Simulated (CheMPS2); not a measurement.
# A workflow on C2H2BF (SMILES BC#CF), part 3 of 3

CheMPS2 1.8.12. The steps go on from the part before.

## (4) The triplet: a single-point energy at DMRG-CASCI(10 orbitals)/6-31G (ground state) (run 5)

File integrals.py:

```python
from pyscf import ao2mo, gto, mcscf, mp, scf
from pyscf.tools import fcidump

geom = """
B     -1.26462362     1.71787443    -0.60441000
C      0.34585768    -0.45963809     0.19484966
C      1.64122714    -2.23520585     0.79309916
F      3.02987348    -4.11896044     1.44365627
H     -2.00730488     1.79308553    -2.68188042
H     -1.74501090     3.30284442     0.85468533
"""
mol = gto.M(
    atom=geom,
    basis="6-31g",
    unit="bohr",
    charge=0,
    spin=2,
    verbose=3,
    max_memory=2000,
)
print("nao = %d" % (mol.nao))
mf = scf.ROHF(mol)
mf.conv_tol = 1e-10
mf.max_cycle = 200
mf.kernel()
if not mf.converged:
    mf = mf.newton().run(mf.mo_coeff, mf.mo_occ)
print(f"E(SCF) = {mf.e_tot:.10f}")
# natural orbitals of MP2 give a compact matrix product state
occ_no, mo = mcscf.addons.make_natural_orbitals(mp.MP2(mf.to_uhf(), frozen=4).run())
mf.mo_coeff = mo
# FCIDUMP for the DMRG program
cas = mcscf.CASCI(mf, 10, 10)
h1, ecore = cas.get_h1eff()
fcidump.from_integrals("FCIDUMP", h1, cas.get_h2eff(), 10, 10, nuc=ecore, ms=2)
# FCI check
ci = mcscf.CASCI(mf, 10, (6, 4))
ci.fix_spin_(ss=2)
ci.fcisolver.conv_tol = 1e-10
ci.fcisolver.max_cycle = 200
ci.kernel()
print("E(FCI) = %.10f" % (ci.e_tot))
```

File dmrg.input:

```
FCIDUMP = FCIDUMP
GROUP = 0
MULTIPLICITY = 3
NELECTRONS = 10
IRREP = 0
EXCITATION = 0
SWEEP_STATES = 75, 100, 100
SWEEP_ENERGY_CONV = 1e-04, 1e-04, 1e-06
SWEEP_MAX_SWEEPS = 3, 3, 6
SWEEP_NOISE_PREFAC = 0.05, 0.005, 0.0
SWEEP_DVDSON_RTOL = 3e-05, 3e-05, 3e-06
NOCC = 0
NACT = 10
NVIR = 0
MOLCAS_FIEDLER = FALSE
PRINT_CORR = FALSE
TMP_FOLDER = .
```

On the command line:

```bash
python integrals.py && chemps2 --file=dmrg.input
```

Standard output:

```text
$ python integrals.py
nao = 40
converged SCF energy = -200.690570105988
E(SCF) = -200.6905701060
E(UMP2) = -201.007602228004  E_corr = -0.317032122016559
E(SCS-UMP2) = -201.001677535499  E_corr = -0.311107429511525
CASCI E = -200.768353075514  E(CI) = -20.2202029047116  S^2 = 2.0000000
E(FCI) = -200.7683530755

$ chemps2 --file=dmrg.input

Running chemps2 version 1.8.12 () with the following options:

   FCIDUMP            = FCIDUMP
   GROUP              = c1
   MULTIPLICITY       = 3
   NELECTRONS         = 10
   IRREP              = A
   EXCITATION         = 0
   SWEEP_STATES       = [ 75 ; 100 ; 100 ]
   SWEEP_ENERGY_CONV  = [ 0.0001 ; 0.0001 ; 1e-06 ]
   SWEEP_MAX_SWEEPS   = [ 3 ; 3 ; 6 ]
   SWEEP_NOISE_PREFAC = [ 0.05 ; 0.005 ; 0 ]
   SWEEP_DVDSON_RTOL  = [ 3e-05 ; 3e-05 ; 3e-06 ]
   NOCC               = [ 0 ]
   NACT               = [ 10 ]
   NVIR               = [ 0 ]
   MOLCAS_2RDM        =
   MOLCAS_3RDM        =
   MOLCAS_F4RDM       =
   MOLCAS_FOCK        =
   MOLCAS_FIEDLER     = FALSE
   MOLCAS_MPS         = FALSE
   MOLCAS_STATE_AVG   = FALSE
   PRINT_CORR         = FALSE
   TMP_FOLDER         = .

CheMPS2::Hamiltonian : Reading FCIDUMP file FCIDUMP
CheMPS2::Hamiltonian : Finished reading FCIDUMP file FCIDUMP

   CheMPS2: a spin-adapted implementation of DMRG for ab initio quantum chemistry

   Stats: nIt(DAVIDSON) = 22
Energy at sites (8, 9) is -198.133560555971
   Stats: nIt(DAVIDSON) = 25
Energy at sites (7, 8) is -199.078525658574
   Stats: nIt(DAVIDSON) = 28
Energy at sites (6, 7) is -199.836516633336
   Stats: nIt(DAVIDSON) = 23
Energy at sites (5, 6) is -200.472867574135
   Stats: nIt(DAVIDSON) = 11
Energy at sites (4, 5) is -200.717815204713
   Stats: nIt(DAVIDSON) = 13
Energy at sites (3, 4) is -200.736858582132
   Stats: nIt(DAVIDSON) = 5
Energy at sites (2, 3) is -200.736601137738
   Stats: nIt(DAVIDSON) = 1
Energy at sites (1, 2) is -200.736601137738
******************************************************************
***  Information on left sweep 0 of instruction 0:
***     Elapsed wall time        = 1.612993 seconds
***     Minimum energy           = -200.736858582132
***     Maximum discarded weight = 0
******************************************************************
   Stats: nIt(DAVIDSON) = 1
Energy at sites (0, 1) is -200.736601137738
   Stats: nIt(DAVIDSON) = 1
Energy at sites (1, 2) is -200.736601137738
   Stats: nIt(DAVIDSON) = 1
Energy at sites (2, 3) is -200.736601137738
   Stats: nIt(DAVIDSON) = 7
Energy at sites (3, 4) is -200.736858582163
   Stats: nIt(DAVIDSON) = 11
Energy at sites (4, 5) is -200.743084175305
   Stats: nIt(DAVIDSON) = 14
Energy at sites (5, 6) is -200.763610804928
   Stats: nIt(DAVIDSON) = 4
Energy at sites (6, 7) is -200.763535184379
   Stats: nIt(DAVIDSON) = 1
Energy at sites (7, 8) is -200.763535184379
******************************************************************
***  Information on right sweep 0 of instruction 0:
***     Elapsed wall time        = 0.530267 seconds
***     Minimum energy           = -200.763610804928
***     Maximum discarded weight = 2.61546640339575e-05
***     Energy difference with respect to previous leftright sweep = 200.763535184379
******************************************************************
[... 8 site updates ...]
******************************************************************
***  Information on left sweep 1 of instruction 0:
***     Elapsed wall time        = 0.323286 seconds
***     Minimum energy           = -200.767948123115
***     Maximum discarded weight = 0.000121162756374233
******************************************************************
[... 8 site updates ...]
******************************************************************
***  Information on right sweep 1 of instruction 0:
***     Elapsed wall time        = 0.314511 seconds
***     Minimum energy           = -200.767956901979
***     Maximum discarded weight = 0.000122445959122893
***     Energy difference with respect to previous leftright sweep = 0.00415741968603811
******************************************************************
[... 8 site updates ...]
******************************************************************
***  Information on left sweep 2 of instruction 0:
***     Elapsed wall time        = 0.323745 seconds
***     Minimum energy           = -200.767981986087
***     Maximum discarded weight = 0.000125340951734882
******************************************************************
[... 8 site updates ...]
******************************************************************
***  Information on right sweep 2 of instruction 0:
***     Elapsed wall time        = 0.316486 seconds
***     Minimum energy           = -200.767982583126
***     Maximum discarded weight = 0.000125479681222091
***     Energy difference with respect to previous leftright sweep = 2.65569337898341e-06
******************************************************************
***  Information on completed instruction 0:
***     The reduced virtual dimension DSU(2)               = 75
***     The total number of reduced MPS variables          = 7959
***     Minimum energy encountered during all instructions = -200.767982583126
***     Minimum energy encountered during the last sweep   = -200.767982583126
***     Maximum discarded weight during the last sweep     = 0.000125479681222091
******************************************************************
[... 8 site updates ...]
******************************************************************
***  Information on left sweep 0 of instruction 1:
***     Elapsed wall time        = 0.388297 seconds
***     Minimum energy           = -200.768160543251
***     Maximum discarded weight = 5.82579818444019e-05
******************************************************************
[... 8 site updates ...]
******************************************************************
***  Information on right sweep 0 of instruction 1:
***     Elapsed wall time        = 0.3825 seconds
***     Minimum energy           = -200.768175340164
***     Maximum discarded weight = 6.11679105215909e-05
***     Energy difference with respect to previous leftright sweep = 0.0003339657159529
******************************************************************
[... 8 site updates ...]
******************************************************************
***  Information on left sweep 1 of instruction 1:
***     Elapsed wall time        = 0.373512 seconds
***     Minimum energy           = -200.768189949384
***     Maximum discarded weight = 6.1621236588828e-05
******************************************************************
[... 8 site updates ...]
******************************************************************
***  Information on right sweep 1 of instruction 1:
***     Elapsed wall time        = 0.374044 seconds
***     Minimum energy           = -200.768189812323
***     Maximum discarded weight = 6.15718412458046e-05
***     Energy difference with respect to previous leftright sweep = 8.57519012242847e-07
******************************************************************
***  Information on completed instruction 1:
***     The reduced virtual dimension DSU(2)               = 100
***     The total number of reduced MPS variables          = 12225
***     Minimum energy encountered during all instructions = -200.768189949384
***     Minimum energy encountered during the last sweep   = -200.768189812323
***     Maximum discarded weight during the last sweep     = 6.15718412458046e-05
******************************************************************
[... 8 site updates ...]
******************************************************************
***  Information on left sweep 0 of instruction 2:
***     Elapsed wall time        = 0.503338 seconds
***     Minimum energy           = -200.76818980019
***     Maximum discarded weight = 6.15675017410192e-05
******************************************************************
[... 8 site updates ...]
******************************************************************
***  Information on right sweep 0 of instruction 2:
***     Elapsed wall time        = 0.46143 seconds
***     Minimum energy           = -200.768189803167
***     Maximum discarded weight = 6.15677788254983e-05
***     Energy difference with respect to previous leftright sweep = 4.53306370218343e-09
******************************************************************
***  Information on completed instruction 2:
***     The reduced virtual dimension DSU(2)               = 100
***     The total number of reduced MPS variables          = 12225
***     Minimum energy encountered during all instructions = -200.768189949384
***     Minimum energy encountered during the last sweep   = -200.768189803167
***     Maximum discarded weight during the last sweep     = 6.15677788254983e-05
******************************************************************
```

Wall time 7 s (1 thread of Intel Xeon 6975P-C (Granite Rapids), shared host); peak memory 0.13 GiB.

## (5) What came out

This closing draws on all 3 parts.

| quantity | value |
| --- | --- |
| run 1, DMRG-CASCI(10 orbitals)/6-31G: total energy | -200.96169 Eh |
| doublet cation: total energy | -200.58212 Eh |
| triplet: total energy | -200.76819 Eh |
